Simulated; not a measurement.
# Zr4TiSi10: the cost of one run

Computed with an electronic-structure code (DFT PBEsol, scalar-relativistic, plane waves, PAW, unless a step's input says otherwise).

2 further runs of the same task are left out: 2 set aside as unsound or not needed.

## 1. The structure to begin with

The structure is orthorhombic, space group Pmm2 (No. 25). Conventional cell: a = 3.657 Å, b = 3.674 Å, c = 31.573 Å, α = 90.00°, β = 90.00°, γ = 90.00°. Si (site symmetry mm2) is surrounded by 4 Si at 2.59 Å and 2 Zr at 2.80 Å. Around Zr (site symmetry mm2) lie 10 Si at 2.70 to 2.95 Å. Around Si (site symmetry mm2) lie 2 Si at 2.41 Å and 6 Zr at 2.70 to 2.95 Å. Si (site symmetry mm2) has 4 Si at 2.59 Å and 4 Zr at 2.79 to 2.80 Å as nearest neighbours. Only part of the 14 independent sites is listed.

Structure file:

```xyz
14
Lattice="3.6568 0.0000 0.0000 0.0000 3.6743 0.0000 0.0000 0.0000 31.5726" Properties=species:S:1:pos:R:3 pbc="T T T"
Si    0.9142    1.8371    8.5000
Si    2.7426    0.0000    8.5068
Zr    2.7426    1.8371   10.6195
Si    0.9142    0.0000   11.3589
Si    2.7426    0.0000   12.9308
Zr    0.9142    1.8371   13.6702
Si    0.9142    0.0000   15.7838
Si    2.7426    1.8371   15.7909
Zr    2.7426    0.0000   17.8965
Si    0.9142    1.8371   18.6654
Si    2.7426    1.8371   20.2969
Zr    0.9142    0.0000   20.8865
Si    0.9142    1.8371   23.1022
Si    2.7426    0.0000   23.0904
```

Miller indices refer to the conventional cell of the relaxed bulk, Cmcm (No. 63): a = 3.674 Å, b = 14.566 Å, c = 3.657 Å, α = 90.00°, β = 90.00°, γ = 90.00°.

This (010) slab, 14.6 Å thick as cut, with 17 Å of vacuum; its outer planes are Si (top) and Si (bottom), was relaxed beforehand with its lower half held: -22735.3626 eV, work function 5.30 eV (top face), 5.27 eV (bottom face).

## 2. Ti at the top (Si) site

With the adsorbate the run is spin-polarised.

Contents of input.yaml:

```yaml
crystal:
  lattice:
    - [3.6567655751, 0.0, 0.0]
    - [0.0, 3.6742585517, 0.0]
    - [0.0, 0.0, 33.57264248]
  atoms:
    - { symbol: Si, position: [0.25, 0.5, 0.2531823345] }
    - { symbol: Si, position: [0.75, 0.0, 0.2533834641] }
    - { symbol: Zr, position: [0.75, 0.5, 0.3163154834] }
    - { symbol: Si, position: [0.25, 0.0, 0.3383378331] }
    - { symbol: Si, position: [0.75, 0.0, 0.3851589093] }
    - { symbol: Zr, position: [0.25, 0.5, 0.4071812589] }
    - { symbol: Si, position: [0.25, 0.0, 0.4701387483] }
    - { symbol: Si, position: [0.75, 0.5, 0.4703492567] }
    - { symbol: Zr, position: [0.75, 0.0, 0.5330670641] }
    - { symbol: Si, position: [0.25, 0.5, 0.5559707912] }
    - { symbol: Si, position: [0.75, 0.5, 0.6045668754] }
    - { symbol: Zr, position: [0.25, 0.0, 0.6221294561] }
    - { symbol: Si, position: [0.25, 0.5, 0.6881266375] }
    - { symbol: Si, position: [0.75, 0.0, 0.6877753168] }
    - { symbol: Ti, position: [0.25, 0.5, 0.7691449846], spin: 2.0 }
basis:
  ecutwfc: 420
kpoints:
  mp_grid: { grid: [8, 8, 1] }
hamiltonian:
  xc: pbesol
scf:
  occupations: { method: gaussian, width: 0.1 }
output:
  forces: true
  eigenvalues: true
  populations: true
  write_density: true
  write_potential: true
  elf: true
  volumetric_format: npy
magnetization:
  spin_polarized: true
relax:
  adjacent_minimum: "off"
  f_tol: 0.03
  max_steps: 70
  constraints: [{ sites: [0, 1, 2, 3, 4, 5] }]
efield:
  axis: 3
  dipole_correction: true
  ramp_width: 0.04
```

Command:

```console
dft run input.yaml --threads 2 --pin off --max-ram 5120MiB --backend cpu --events-out ev --progress --plain --runs-dir out
```

What time and memory should one allow on 2 threads of Intel Xeon Platinum 8488C (Sapphire Rapids), shared host?

About 23 min, with a peak of 1.6 GiB.
